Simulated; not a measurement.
Debugging a single point in a Gaussian basis of CH4AlFOSi, SMILES F[SiH]1O[CH2][AlH]1 (unnamed code through its Python package).

`ch4alfosi.xyz`
```text
9

F     1.43220    1.49320   -1.61340
Si    0.92730    0.89180   -0.13470
O     1.03430   -0.81870   -0.15230
C    -0.21560   -1.19150   -0.07600
Al   -1.30800    0.52270    0.00620
H     1.59510    1.53040    1.02090
H    -0.44230   -1.81570    0.83780
H    -0.52890   -1.75440   -0.99090
H    -2.40560    1.09590    1.08540
```

Script `ch4alfosi.py`:
```python
"""Electronic structure of the CH4AlFOSi molecule."""

from dataclasses import dataclass
from pathlib import Path

import dft as az
import numpy as np


@dataclass(frozen=True)
class Options:
    cutoff: str = "cc-pVDZ"
    functional: str = "b3lyp"


opts = Options()


def main() -> None:
    ch4alfosi = az.Crystal.molecule_from_extxyz("ch4alfosi.xyz")

    calculation = (
        ch4alfosi.calculation()
        .basis(opts.cutoff)
        .functional(opts.functional)
        .forces()
        .orbitals()
    )
    print(calculation.to_yaml())
    done = calculation.run(threads=1, runs_dir="out")
    data = done.report

    print(f"E = {data['free_energy_ev']:.6f} eV = {data['free_energy_ev'] / 27.211386246:.7f} Ha")
    print("converged:", data["converged"], " doubts:", data["published_state_doubts"] or "none")

    field = data["mean_field"]
    print("<S^2> =", round(abs(field["state"]["spin_squared"]), 4), " relativity:", field["relativity"])
    print("passes:", field["passes"])
    if "symmetry" in field:
        print("occupied orbitals by irrep:", field["symmetry"]["occupied"])

    symbols = [site.symbol for site in ch4alfosi.cartesian_sites]
    print("forces (eV/A)")
    for symbol, f in zip(symbols, data["forces_ev_ang"]):
        print(f"  {symbol:2s} {f[0]:9.4f} {f[1]:9.4f} {f[2]:9.4f}")

    charges = data["charge_distribution"]
    print("dipole moment", round(4.803205 * float(np.linalg.norm(charges["dipole_moment_e_ang"])), 3), "D")
    print("Mulliken:", [(s, round(q, 3)) for s, q in zip(symbols, charges["mulliken_charges_e"])])

    lines = Path(data["orbitals_path"]).read_text().splitlines()
    field_of = lambda key: [line.split("=")[1].strip() for line in lines if line.startswith(key)]
    orbitals = [(27.211386 * float(e), s, float(n)) for e, s, n in zip(field_of("Ene="), field_of("Spin="), field_of("Occup="))]
    homo = max(e for e, _, n in orbitals if n > 0.5)
    lumo = min(e for e, _, n in orbitals if n < 0.5)
    for e, spin, n in sorted(orbitals):
        if homo - 10 < e < lumo + 5:
            print(f"{spin:6s} {e:10.3f} eV  occupation {n:.0f}")


if __name__ == "__main__":
    main()
```

```console
$ python ch4alfosi.py
Traceback (most recent call last):
  File "ch4alfosi.py", line 62, in <module>
    main()
    ~~~~^^
  File "ch4alfosi.py", line 24, in main
    .basis(opts.cutoff)
     ~~~~~^^^^^^^^^^^^^
  ...
dft.errors.InputError: .basis: cutoff (an energy: a number in eV, or e.g. 30 * az.Ry) is a number, got 'cc-pVDZ'
```
(Library frames cut from the traceback.)

Why does it end like this?

The fault: the basis name must go under gaussian=. The correction:

```diff
--- before
+++ after
@@ -11,3 +11,3 @@
 class Options:
-    cutoff: str = "cc-pVDZ"
+    basis: str = "cc-pVDZ"
     functional: str = "b3lyp"
@@ -23,3 +23,3 @@
         ch4alfosi.calculation()
-        .basis(opts.cutoff)
+        .basis(gaussian=opts.basis)
         .functional(opts.functional)
```

With that change:

```console
$ python ch4alfosi.py
crystal:
  periodic: [false, false, false]
  atoms:
    - { symbol: F, position_ang: [1.4322, 1.4932, -1.6134] }
    - { symbol: Si, position_ang: [0.9273, 0.8918, -0.1347] }
    - { symbol: O, position_ang: [1.0343, -0.8187, -0.1523] }
    - { symbol: C, position_ang: [-0.2156, -1.1915, -0.076] }
    - { symbol: Al, position_ang: [-1.308, 0.5227, 0.0062] }
    - { symbol: H, position_ang: [1.5951, 1.5304, 1.0209] }
    - { symbol: H, position_ang: [-0.4423, -1.8157, 0.8378] }
    - { symbol: H, position_ang: [-0.5289, -1.7544, -0.9909] }
    - { symbol: H, position_ang: [-2.4056, 1.0959, 1.0854] }
basis:
  gaussian:
    orbitals: cc-pVDZ
hamiltonian:
  xc: b3lyp
output:
  orbitals: {}
  forces: true

E = -20341.367323 eV = -747.5314613 Ha
converged: True  doubts: none
<S^2> = 0.0  relativity: none
passes: {'evaluations': 16, 'products': 13}
occupied orbitals by irrep: [{'A': 27}, {'A': 27}]
forces (eV/A)
  F     0.5497   -0.1253    0.5042
  Si    1.1371    1.5882   -1.2363
  O     4.8726    2.5406    0.0519
  C    -6.0708   -3.4638   -0.0723
  Al   -1.4226    0.0337    1.5196
  H     0.8945    0.0424    0.0793
  H     0.0474    0.0483   -0.5451
  H     0.0542   -0.4330    0.4008
  H    -0.0622   -0.2311   -0.7022
dipole moment 2.419 D
Mulliken: [('F', -0.33), ('Si', 0.637), ('O', -0.333), ('C', 0.021), ('Al', 0.164), ('H', -0.107), ('H', 0.023), ('H', 0.017), ('H', -0.093)]
Alpha     -15.111 eV  occupation 2
Alpha     -12.840 eV  occupation 2
Alpha     -12.725 eV  occupation 2
Alpha     -12.515 eV  occupation 2
Alpha     -11.469 eV  occupation 2
Alpha     -11.110 eV  occupation 2
Alpha     -10.433 eV  occupation 2
Alpha     -10.205 eV  occupation 2
Alpha      -7.731 eV  occupation 2
Alpha      -7.375 eV  occupation 2
Alpha      -6.081 eV  occupation 2
Alpha      -2.935 eV  occupation 0
Alpha      -0.177 eV  occupation 0
Alpha       0.380 eV  occupation 0
Alpha       0.839 eV  occupation 0
Alpha       1.665 eV  occupation 0
Alpha       1.808 eV  occupation 0
```

Total energies depend on the basis set; only differences at equal settings carry meaning. The geometry is a force-field or estimated start, not a minimum of this method, and the basis set is short of its limit. Alpha marks a spatial orbital of a restricted run, filled by both spins. b3lyp holds the VWN-RPA fit, as in Gaussian; the form of ORCA and Turbomole is b3lyp5. Levels such as HOMO and LUMO are orbital energies: with these approximate functionals they aren't the ionisation energy and electron affinity, and their gap isn't the fundamental gap. It ran for 5 s on 1 thread of Arm Neoverse V2 (shared host), peak memory 0.27 GiB.

(Lines on the test bed's own set-up are left out of the output.)
